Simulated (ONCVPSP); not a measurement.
# Pseudopotential generation for As: ONCV, PBE

Do these settings give a usable potential? It is generated, then checked for transferability, scattering, ghosts and hardness.

Program: ONCVPSP 4.0.1.1 (patched build). Reference atom: PBE, scalar-relativistic, spherical and spin-unpolarised. All values are calculated.

**1. Starting point**

The settings as typed:

```json
{
  "element": "arsenic (As, Z = 33)",
  "type": "optimised norm-conserving Vanderbilt (ONCV)",
  "frozen core": "[Ne]",
  "valence charge": "23",
  "reference configuration": "3s2 3p6 3d10 4s2 4p1 (charge +2)",
  "partial waves": "3s+4s: rc 1.10 bohr, ncon 4, nbas 8, qcut 9.4 1/bohr, 2 projectors; 3p+4p: rc 0.90 bohr, ncon 3, nbas 7, qcut 16.2 1/bohr, 2 projectors; 3d: rc 0.90 bohr, ncon 3, nbas 7, qcut 19.6 1/bohr, 2 projectors, debl 2.5 Ha",
  "local potential": "polynomial inside 0.70 bohr (lpopt 5, dvloc0 0 Ha)",
  "core correction": "polynomial model core, fcfact 0.4"
}
```

The outer shells as boxes (Hund's rule for the drawing; the calculation is spin-unpolarised):

```
[Ne] core
3s [↑↓]
3p [↑↓][↑↓][↑↓]
3d [↑↓][↑↓][↑↓][↑↓][↑↓]
4s [↑↓]
4p [↑ ][  ][  ]
```

The nodes and maxima of the atom's own shells, from an earlier all-electron run, set the scale for the radii.

All-electron outer shells of the reference configuration (PBE, scalar-relativistic, ld1.x):

| shell | level (eV) | outermost node (bohr) | outermost maximum (bohr) |
| --- | --- | --- | --- |
| 2s | -1508.22 | 0.06 | 0.17 |
| 2p | -1325.14 | – | 0.14 |
| 3s | -211.66 | 0.25 | 0.52 |
| 3p | -155.03 | 0.22 | 0.52 |
| 3d | -61.94 | – | 0.47 |
| 4s | -33.45 | 0.73 | 1.57 |
| 4p | -22.67 | 0.77 | 1.83 |

**2. The generation run**

The input, As.dat:

```
# ATOM AND REFERENCE CONFIGURATION
# atsym  z   nc   nv     iexc    psfile
  As 33.00    3    5        4      upf
#
#   n    l    f
    1    0    2.00
    2    0    2.00
    2    1    6.00
    3    0    2.00
    3    1    6.00
    3    2   10.00
    4    0    2.00
    4    1    1.00
#
# PSEUDOPOTENTIAL AND OPTIMIZATION
# lmax
    2
#
#   l,   rc,      ep,       ncon, nbas, qcut
    0    1.10    0.00    4    8    9.40
    1    0.90    0.00    3    7   16.20
    2    0.90    0.00    3    7   19.60
#
# LOCAL POTENTIAL
# lloc, lpopt,  rc(5),   dvloc0
    4    5    0.70    0.00
#
# VANDERBILT-KLEINMAN-BYLANDER PROJECTORs
# l, nproj, debl
    0    2    3.60
    1    2    2.20
    2    2    2.50
#
# MODEL CORE CHARGE
# icmod, fcfact, rcfact
    1    0.40    0.00
#
# LOG DERIVATIVE ANALYSIS
# epsh1, epsh2, depsh
   -9.00    5.00    0.04
#
# OUTPUT GRID
# rlmax, drl
    6.00    0.01
#
# TEST CONFIGURATIONS
# ncnf
    4
# nvcnf
#   n    l    f
    5
    3    0    2.00
    3    1    6.00
    3    2   10.00
    4    0    2.00
    4    1    3.00
#
    5
    3    0    2.00
    3    1    6.00
    3    2   10.00
    4    0    2.00
    4    1    2.00
#
    5
    3    0    2.00
    3    1    6.00
    3    2   10.00
    4    0    2.00
    4    1    0.00
#
    5
    3    0    2.00
    3    1    6.00
    3    2   10.00
    4    0    1.00
    4    1    3.00
#
```

On the command line:

```bash
$ oncvpsp.x < As.dat > As.out
```

What the program wrote to As.out (without the consistency checks and plot data):

```text
ONCVPSP  (Optimized Norm-Conservinng Vanderbilt PSeudopotential)
scalar-relativistic version 4.0.1.1, modified

#   n    l    f        energy (Ha)
    1    0    2.00    -4.3148243E+02
    2    0    2.00    -5.5426073E+01
    2    1    6.00    -4.8698131E+01
    3    0    2.00    -7.7784888E+00
    3    1    6.00    -5.6972878E+00
    3    2   10.00    -2.2761949E+00
    4    0    2.00    -1.2291827E+00
    4    1    1.00    -8.3306953E-01

Reference configufation results
  iterations    20
  all-electron total energy (Ha)   -2.25981179D+03

Begin loop to  construct optimized pseudo wave functions
and semi-local pseudopoentials for all angular momenta

Calculating optimized projector #   1

 for l=   0

    Fraction of norm inside rc  0.973152
    Optimizing pswf for qcut=   9.39 a_B^-1,  ecut=  44.09 Ha
    Residual kinetic energy error=  3.03D-05 Ha

    Energy error per electron        Cutoff
         Ha          eV             Ha
         0.01000     0.27211       18.41
         0.00100     0.02721       22.71
         0.00010     0.00272       37.21
         0.00001     0.00027      114.48

Calculating optimized projector #   2

 for l=   0

    Fraction of norm inside rc  0.103069
    Optimizing pswf for qcut=   9.39 a_B^-1,  ecut=  44.09 Ha
    Residual kinetic energy error=  1.27D-04 Ha

    Energy error per electron        Cutoff
         Ha          eV             Ha
         0.01000     0.27211       15.41
         0.00100     0.02721       30.12
         0.00010     0.00272       46.12
         0.00001     0.00027      170.21

Calculating optimized projector #   1

 for l=   1

    Fraction of norm inside rc  0.875353
    Optimizing pswf for qcut=  16.19 a_B^-1,  ecut= 131.13 Ha
    Residual kinetic energy error=  6.18D-08 Ha

    Energy error per electron        Cutoff
         Ha          eV             Ha
         0.01000     0.27211       53.21
         0.00100     0.02721       67.11
         0.00010     0.00272       78.87
         0.00001     0.00027       88.46

Calculating optimized projector #   2

 for l=   1

    Fraction of norm inside rc  0.037743
    Optimizing pswf for qcut=  16.19 a_B^-1,  ecut= 131.13 Ha
    Residual kinetic energy error=  1.25D-08 Ha

    Energy error per electron        Cutoff
         Ha          eV             Ha
         0.01000     0.27211       40.03
         0.00100     0.02721       54.91
         0.00010     0.00272       67.66
         0.00001     0.00027       78.10

   Wellstate for l =  2  n =  5
     eigenvalue =   0.2238
     asymptotic potential =   0.7238
     half-point radius =  5.1980

Calculating optimized projector #   1

 for l=   2

    Fraction of norm inside rc  0.790316
    Optimizing pswf for qcut=  19.58 a_B^-1,  ecut= 191.73 Ha
    Residual kinetic energy error=  1.47D-07 Ha

    Energy error per electron        Cutoff
         Ha          eV             Ha
         0.01000     0.27211      118.38
         0.00100     0.02721      139.30
         0.00010     0.00272      157.04
         0.00001     0.00027      170.92

Calculating optimized projector #   2

 for l=   2

    Fraction of norm inside rc  0.019872
    Optimizing pswf for qcut=  19.58 a_B^-1,  ecut= 191.73 Ha
    Residual kinetic energy error=  1.76D-08 Ha

    Energy error per electron        Cutoff
         Ha          eV             Ha
         0.01000     0.27211       86.62
         0.00100     0.02721      115.43
         0.00010     0.00272      138.08
         0.00001     0.00027      157.12

Construct Vanderbilt / Kleinmman-Bylander projectors

B matrix Hermiticity error, ll=   0
   1   2    1.4365E-03

  Orthonormal projector coefficients  1.8747E+01  3.2943E+00

B matrix Hermiticity error, ll=   1
   1   2    8.6013E-04

  Orthonormal projector coefficients  8.2751E+00  1.1857E+00

B matrix Hermiticity error, ll=   2
   1   2   -2.5457E-04

  Orthonormal projector coefficients -1.8911E+01 -4.4789E+00

Model core correction analysis
  based on d2Exc/dn_idn_j

d2excae - all-electron derivatives

   -4.779796D-02   -4.481570D-02   -3.637188D-02   -2.840806D-03
   -1.893555D-03
   -4.484755D-02   -4.364377D-02   -3.578415D-02   -2.764780D-03
   -1.886511D-03
   -3.652327D-02   -3.592236D-02   -3.486727D-02   -2.588869D-03
   -1.639366D-03
   -3.361926D-03   -3.398414D-03   -3.339411D-03   -7.363173D-04
   -3.141202D-04
   -2.178754D-03   -2.237704D-03   -2.071184D-03   -3.868191D-04
   -1.930005D-04

d2excps - pseudofunction derivatives with no core correction

   -6.015582D-02   -4.534008D-02   -3.976592D-02   -4.723794D-03
   -2.280677D-03
   -4.537317D-02   -4.398368D-02   -4.004643D-02   -2.827967D-03
   -1.961653D-03
   -3.991788D-02   -4.018447D-02   -3.745067D-02   -2.690440D-03
   -1.884545D-03
   -5.245195D-03   -3.461478D-03   -3.440901D-03   -9.592776D-04
   -3.410075D-04
   -2.565889D-03   -2.312740D-03   -2.316277D-03   -4.137346D-04
   -2.022101D-04

rms 2nd derivative error    3.013545E-03

Polynomial model core charge

d2excps - pseudofunction derivatives with core correction

   -4.227248D-02   -4.110457D-02   -3.775502D-02   -2.617229D-03
   -1.877895D-03
   -4.113621D-02   -4.226520D-02   -3.898124D-02   -2.336277D-03
   -1.791583D-03
   -3.790605D-02   -3.911928D-02   -3.667060D-02   -2.457716D-03
   -1.776362D-03
   -3.138173D-03   -2.969773D-03   -3.208168D-03   -7.119497D-04
   -2.952564D-04
   -2.162961D-03   -2.142663D-03   -2.208088D-03   -3.679826D-04
   -1.862645D-04

rms 2nd derivative error    1.876765E-03

Pseudoatom total energy -330.216431

Diagnostic tests using Vanderbilt-Kleinman-Bylander pseudopotentials
  1 or more projectors used as specified by nproj input data

   l    rcore       rmatch      e in        delta e   norm test  slope test

   0   1.1063078   1.1398977  -7.7784888   0.0000166   1.0003421   1.0003036
   0   1.1063078   1.1398977  -1.2291827   0.0000167   1.0000627   1.0000475

   1   0.9027025   0.9301105  -5.6972878   0.0000182   1.0002824   1.0003212
   1   0.9027025   0.9301105  -0.8330695   0.0000420   1.0001801   1.0001309

   2   0.9027025   0.9301105  -2.2761949  -0.0000423   1.0002417   1.0002739
   2   0.9027025   0.9301105   0.2238051  -0.0000170   1.0005046   1.0005046

 Testing for bound ghosts
   n   l    E NL Schr. Eq   E Basis Diag.   E Cutoff

   1   0       -7.778472       -7.778472    216.35
   2   0       -1.229166       -1.163740    216.35

   2   1       -5.697270       -5.697207    274.08
   3   1       -0.833028       -0.419228    274.08

   3   2       -2.276237       -2.273752    317.16

 Testing for highly-localized positive-energy ghosts
       l    <radius>/rc     E Basis Diag.   E Cutoff

Test configuration 0

   n   l     f        eae           eps        diff
   1   0  2.0000 -431.48242963
   2   0  2.0000  -55.42607330
   2   1  6.0000  -48.69813149
   3   0  2.0000   -7.77848885   -7.77847222    1.66D-05
   3   1  6.0000   -5.69728781   -5.69726965    1.82D-05
   3   2 10.0000   -2.27619489   -2.27623722   -4.23D-05
   4   0  2.0000   -1.22918273   -1.22916605    1.67D-05
   4   1  1.0000   -0.83306953   -0.83302753    4.20D-05

    Total energies and differences
      AE_ref= -2.25981179D+03  AE_tst= -2.25981179D+03  dif=  0.00D+00
      PS_ref= -3.30216431D+02  PS_tst= -3.30216431D+02  dif=  3.41D-13
      PSP excitation error= -3.41D-13

Test configuration 1

   n   l     f        eae           eps        diff
   1   0  2.0000 -430.68474654
   2   0  2.0000  -54.63741766
   2   1  6.0000  -47.90834793
   3   0  2.0000   -6.99360286   -6.99367553   -7.27D-05
   3   1  6.0000   -4.91255763   -4.91272189   -1.64D-04
   3   2 10.0000   -1.49369658   -1.49370869   -1.21D-05
   4   0  2.0000   -0.53265325   -0.53265811   -4.85D-06
   4   1  3.0000   -0.19091332   -0.19090041    1.29D-05

    Total energies and differences
      AE_ref= -2.25981179D+03  AE_tst= -2.26080651D+03  dif= -9.95D-01
      PS_ref= -3.30216431D+02  PS_tst= -3.31211241D+02  dif= -9.95D-01
      PSP excitation error=  9.41D-05

Test configuration 2

   n   l     f        eae           eps        diff
   1   0  2.0000 -431.04793338
   2   0  2.0000  -54.99773572
   2   1  6.0000  -48.26903610
   3   0  2.0000   -7.35274464   -7.35273997    4.68D-06
   3   1  6.0000   -5.27167127   -5.27176247   -9.12D-05
   3   2 10.0000   -1.85213267   -1.85214647   -1.38D-05
   4   0  2.0000   -0.85830378   -0.85829809    5.69D-06
   4   1  2.0000   -0.49022998   -0.49020661    2.34D-05

    Total energies and differences
      AE_ref= -2.25981179D+03  AE_tst= -2.26047028D+03  dif= -6.58D-01
      PS_ref= -3.30216431D+02  PS_tst= -3.30874983D+02  dif= -6.59D-01
      PSP excitation error=  6.37D-05

Test configuration 3

   n   l     f        eae           eps        diff
   1   0  2.0000 -431.97662462
   2   0  2.0000  -55.91023323
   2   1  6.0000  -49.18349980
   3   0  2.0000   -8.25834629   -8.25840987   -6.36D-05
   3   1  6.0000   -6.17686237   -6.17669351    1.69D-04
   3   2 10.0000   -2.75313011   -2.75323233   -1.02D-04
   4   0  2.0000   -1.63281311   -1.63278361    2.95D-05

    Total energies and differences
      AE_ref= -2.25981179D+03  AE_tst= -2.25879371D+03  dif=  1.02D+00
      PS_ref= -3.30216431D+02  PS_tst= -3.29198258D+02  dif=  1.02D+00
      PSP excitation error= -9.19D-05

Test configuration 4

   n   l     f        eae           eps        diff
   1   0  2.0000 -431.11162291
   2   0  2.0000  -55.05927492
   2   1  6.0000  -48.33045542
   3   0  2.0000   -7.41571731   -7.41694186   -1.22D-03
   3   1  6.0000   -5.33436056   -5.33484853   -4.88D-04
   3   2 10.0000   -1.91318813   -1.91353495   -3.47D-04
   4   0  1.0000   -0.89156643   -0.89165014   -8.37D-05
   4   1  3.0000   -0.51681430   -0.51679937    1.49D-05

    Total energies and differences
      AE_ref= -2.25981179D+03  AE_tst= -2.26009884D+03  dif= -2.87D-01
      PS_ref= -3.30216431D+02  PS_tst= -3.30503468D+02  dif= -2.87D-01
      PSP excitation error= -1.80D-05
```

It took 5.2 s on 1 thread of Neoverse-N1, shared host.

Partial waves on a coarse radial grid (AE all-electron, PS pseudo):

```
r (bohr)   3d AE   3d PS
   0.055  0.0497  0.0107
   0.110  0.2316  0.0778
   0.165  0.4806  0.2323
   0.220  0.7241  0.4666
   0.275  0.9234  0.7391
   0.330  1.0668  0.9939
   0.385  1.1558  1.1842
   0.440  1.1982  1.2875
   0.495  1.2038  1.3082
   0.550  1.1824  1.2694
   0.605  1.1424  1.1993
   0.660  1.0901  1.1195
   0.715  1.0305  1.0420
   0.770  0.9672  0.9701
   0.825  0.9026  0.9028
   0.880  0.8385  0.8383
   0.935  0.7761  0.7759
   0.990  0.7162  0.7160
   1.045  0.6592  0.6591
   1.100  0.6056  0.6055
   1.155  0.5554  0.5553
   1.210  0.5086  0.5085
   1.265  0.4652  0.4650
   1.320  0.4250  0.4249
   1.375  0.3879  0.3878
   1.430  0.3538  0.3537
```

Densities times 4π (e/bohr³); a dash where the program caps the true core:

```
r (bohr)  pseudo valence  true core  model core
   0.055           44.55          –        1294
   0.165            83.9          –       866.5
   0.275           153.5      209.9       206.1
   0.385             173      22.03       22.03
   0.495           128.8       2.12        2.12
   0.605           75.93     0.1987      0.1987
   0.715           41.15    0.01854     0.01854
   0.825           22.09   0.001743    0.001743
   0.935           12.05  0.0001643   0.0001643
   1.045           6.852  1.577e-05   1.577e-05
   1.155            4.16   1.56e-06    1.56e-06
   1.265           2.726  1.297e-07   1.297e-07
   1.375           1.914          0           0
```

**3. The configuration tests of the same run**

Energies count from the reference configuration 3s2 3p6 3d10 4s2 4p1; the error is all-electron less pseudo.

| valence configuration | charge | ΔE all-electron (eV) | error AE − PS (meV) |
| --- | --- | --- | --- |
| 3s2 3p6 3d10 4s2 4p3 | 0 | -27.068 | +2.6 |
| 3s2 3p6 3d10 4s2 4p2 | +1 | -17.918 | +1.7 |
| 3s2 3p6 3d10 4s2 4p0 | +3 | 27.703 | -2.5 |
| 3s2 3p6 3d10 4s1 4p3 | +1 | -7.811 | -0.5 |

**4. Logarithmic derivatives**

Taken from the files of the generation run. The phase is arctan(r·R′/R) of the radial function R, unwrapped, with energies in Ha. A pole is an energy at which the radial function vanishes at the test radius. The pseudo phase is shifted by a multiple of π to meet the all-electron one at the reference energy. Levels narrower than the energy grid can be missing from the poles. The last column is the largest difference on the grid between −0.5 and +0.5 Ha.

| channel | radius (bohr) | reference (Ha) | poles AE | poles PS | window around the reference with phases within 0.05 rad (Ha) | largest difference near zero (rad) |
| --- | --- | --- | --- | --- | --- | --- |
| s | 1.12 | -1.23 | -7.25 | -7.25 | the whole range | 0.001 |
| p | 0.91 | -0.83 | -3.58 | -3.58 | the whole range | 0.000 |
| d | 0.91 | -2.28 | -0.28 | -0.28 | the whole range | 0.000 |

Phases (rad) along the scan:

```
E (Ha)    s AE    s PS    d AE    d PS
 -8.96   0.692   0.692   1.145   1.145
 -8.24  -0.777  -0.777   1.105   1.105
 -7.52  -1.483  -1.483   1.053   1.053
 -6.80  -1.663  -1.663   0.981   0.981
 -6.08  -1.753  -1.753   0.875   0.875
 -5.36  -1.820  -1.820   0.707   0.708
 -4.64  -1.881  -1.881   0.416   0.416
 -3.92  -1.946  -1.946  -0.081  -0.081
 -3.20  -2.024  -2.025  -0.669  -0.669
 -2.48  -2.128  -2.128  -1.079  -1.079
 -1.76  -2.277  -2.277  -1.316  -1.316
 -1.04  -2.504  -2.504  -1.463  -1.463
 -0.32  -2.854  -2.855  -1.566  -1.566
  0.40  -3.314  -3.315  -1.648  -1.648
  1.12  -3.737  -3.739  -1.719  -1.719
  1.84  -4.029  -4.032  -1.788  -1.788
  2.56  -4.215  -4.218  -1.861  -1.861
  3.28  -4.337  -4.340  -1.945  -1.945
  4.00  -4.421  -4.425  -2.050  -2.049
  4.72  -4.484  -4.488  -2.191  -2.190
```

**5. Convergence and ghost test**

From the same output: the cutoffs (Ha) at which the residual kinetic energy of the hardest occupied pseudo-wave falls to 1 and 0.1 mHa per electron are 139 Ha and 157 Ha.

The program's own ghost test: no bound ghost flagged; no localised positive-energy state flagged.

Cutoff (Ha) at which the first wave of each channel reaches a given error (Ha per electron):

```
  error      s     p      d
1.0e-02   18.4  53.2  118.4
3.2e-03   20.6  60.4  129.7
1.0e-03   22.7  67.1  139.3
3.2e-04   25.8  72.8  148.8
1.0e-04   37.2  78.9  157.0
3.2e-05   44.1  83.9  164.4
1.0e-05  114.5  88.5  170.9
```

**6. Results**

| quantity | value |
| --- | --- |
| cutoffs for 1 and 0.1 mHa per electron, occupied waves | 139 Ha and 157 Ha |
| bound ghosts | none found |
| GHOST(+) flags | none at low energy |
| largest test error (AE − PS) | +2.6 meV, for 3s2 3p6 3d10 4s2 4p3 |
| largest phase difference near zero energy, channels read | 0.001 rad |
| rms error of d²Exc/dn², without and with the model core | 3.01 and 1.88 mHa |

The worst unpolarised test, 3s2 3p6 3d10 4s2 4p3, is off by 2.6 meV on 27.1 eV; by total energies transferability rates as very good. By its cutoff, 139 Ha for the looser tolerance, it is very hard. At the looser tolerance the 3d wave is the slowest; 3p needs 67 Ha. No bound ghost shows below the valence levels. Near zero energy the phases of the channels with partial waves agree within 0.001 rad.
